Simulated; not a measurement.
## C₃H₆ClF, SMILES CC(C)(F)Cl: energies of removing a hydrogen

Run with an electronic-structure code, Python API.

`run_bde.py`
```python
"""Cost of removing each kind of hydrogen from C3H6ClF, fragments frozen."""

import dft


def energy_of(molecule, charge=0, unpaired=0):
    calc = (
        molecule.calculation()
        .basis(gaussian="def2-SVP")  # atom-centred Gaussian functions
        .functional("hf")
    )
    if charge:
        calc = calc.charge(charge)
    if unpaired:
        calc = calc.spin("collinear", total=unpaired)
    report = calc.run().report
    if report["published_state_doubts"]:
        print("  doubts:", report["published_state_doubts"])
    return report["free_energy_ev"]

def without(molecule, index):
    rest = dft.Crystal.molecule()
    for i, site in enumerate(molecule.cartesian_sites):
        if i != index:
            rest = rest.atom(site.symbol, site.position_ang)
    return rest

geometry = (
    dft.Crystal.molecule()
    .atom("C", [-1.1909, -0.1957, 0.3688])
    .atom("C", [-0.0587, 0.268, -0.4974])
    .atom("C", [1.2349, -0.1818, 0.0839])
    .atom("F", [-0.1153, -0.2927, -1.7278])
    .atom("Cl", [-0.051, 2.0349, -0.7176])
    .atom("H", [-1.1953, 0.2991, 1.3599])
    .atom("H", [-1.2442, -1.2392, 0.4589])
    .atom("H", [-2.1448, 0.1652, -0.1186])
    .atom("H", [1.4449, 0.266, 1.1309])
    .atom("H", [2.1054, 0.0937, -0.5316])
    .atom("H", [1.2805, -1.2744, 0.2112])
)

whole = energy_of(geometry, 0)
hydrogen = energy_of(dft.Crystal.molecule().atom("H", (0, 0, 0)), 0, 1)
print(f"E(molecule) = {whole:.5f} eV, E(H) = {hydrogen:.5f} eV")
for index in [10]:
    radical = energy_of(without(geometry, index), 0, 1)
    print(f"H{index}: homolysis {96.485332 * (radical + hydrogen - whole):.1f} kJ/mol")
```

```console
$ python run_bde.py
E(molecule) = -18387.27836 eV, E(H) = -13.58606 eV
H10: homolysis 376.0 kJ/mol
```

Total energies depend on the basis set; only differences at equal settings carry meaning. The geometry is a force-field or estimated start, not a minimum of this method, and the basis set is short of its limit. All parts are taken at fixed geometry, without zero-point energy. Hartree-Fock leaves correlation out, so bond, atomisation and ionisation energies come out well too low. Wall time of the script: 1.7 s on 1 thread of AMD EPYC 9R45 96-Core Processor (Zen 5), on a shared host, peak memory 0.29 GiB.
